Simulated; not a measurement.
# ThGe: a single-point run

The task is a single-point run on ThGe. The structure is shown as the input types it.

Method: DFT, PBEsol, all-electron LAPW, scalar-relativistic; levels and slopes on a fine mesh, independent-particle optical spectra.

## Step 1: Starting point

Symmetry: Fm-3m, No. 225, cubic system. The conventional cell has a = 6.046 Å, b = 6.046 Å, c = 6.046 Å, α = 90.00°, β = 90.00°, γ = 90.00°. Around Th (site symmetry m-3m) lie 6 Ge at 3.02 Å. Ge (site symmetry m-3m) has 6 Th at 3.02 Å as nearest neighbours.

Structure file:

```cif
data_structure
_symmetry_space_group_name_H-M 'Fm-3m'
_symmetry_Int_Tables_number 225
_cell_length_a 6.0460
_cell_length_b 6.0460
_cell_length_c 6.0460
_cell_angle_alpha 90.000
_cell_angle_beta 90.000
_cell_angle_gamma 90.000
_cell_volume 221.01
loop_
_atom_site_label
_atom_site_type_symbol
_atom_site_symmetry_multiplicity
_atom_site_Wyckoff_symbol
_atom_site_fract_x
_atom_site_fract_y
_atom_site_fract_z
_atom_site_occupancy
Th1 Th 4 b 0.50000 0.00000 0.00000 1
Ge1 Ge 4 a 0.00000 0.00000 0.00000 1
```

## Step 2: The calculation

Contents of input.yaml:

```yaml
crystal:
  lattice:
    - [0.0, 3.023, 3.023]
    - [3.023, 0.0, 3.023]
    - [3.023, 3.023, 0.0]
  atoms:
    - { symbol: Th, position: [0.5, 0.5, 0.5] }
    - { symbol: Ge, position: [0.0, 0.0, 0.0] }
kpoints:
  mp_grid: { grid: [10, 10, 10] }
scf:
  occupations: { method: fermi_dirac, width: 0.1 }
  mixing: { algorithm: anderson, beta: 0.001, ndim: 1 }
  max_iter: 80
hamiltonian:
  xc: pbesol
  pseudopotentials: { kind: all_electron, lapw: { basis_error: 0.001 } }
output:
  forces: true
  stress: true
  eigenvalues: true
  eigenstates:
    nscf_kmesh: { grid: [16, 16, 16] }
    de_dk: true
    e_range: [-14, 14]
  optics:
    e_range: [0, 30]
    de: 0.2
    sigma: 0.1
    bands: { spectra_wanted_up_to: 30 }
    nscf_kmesh: { grid: [16, 16, 16] }
    drude_damping: 0.05
checkpoint:
  write: ck
  write_wavefunctions: false
```

The run is started by

```sh
> dft run input.yaml --threads 1 --pin off --max-ram 3072MiB --backend cpu --events-out ev --progress --plain --runs-dir out
```

**Question.** How will this run end, and is anything wrong with its input?

The program finished normally, with warnings (optics on partly filled bands). That alone doesn't make the input a sound one.

In the input, scf.mixing.algorithm is anderson; scf.mixing.beta is 0.001; scf.mixing.ndim is 1. The risk: mixing too weak. The residual crept for many cycles and then fell at once, which so weak a step can't do by itself: the program changed its mixing. Several mixing settings were changed at once, so this run can't tell how much each is to blame.

To check: delete scf.mixing.algorithm, scf.mixing.beta and scf.mixing.ndim (the default then holds).

Time and hardware: of two timed runs behind this (inputs of 2 atoms), the shorter needed 1.9 min of wall time and the longer 2.8 min, on one thread of Intel Xeon Platinum 8488C (Sapphire Rapids). Of these: PBEsol band structure, 1.9 min. The hosts were shared with other jobs. The program was a development build.
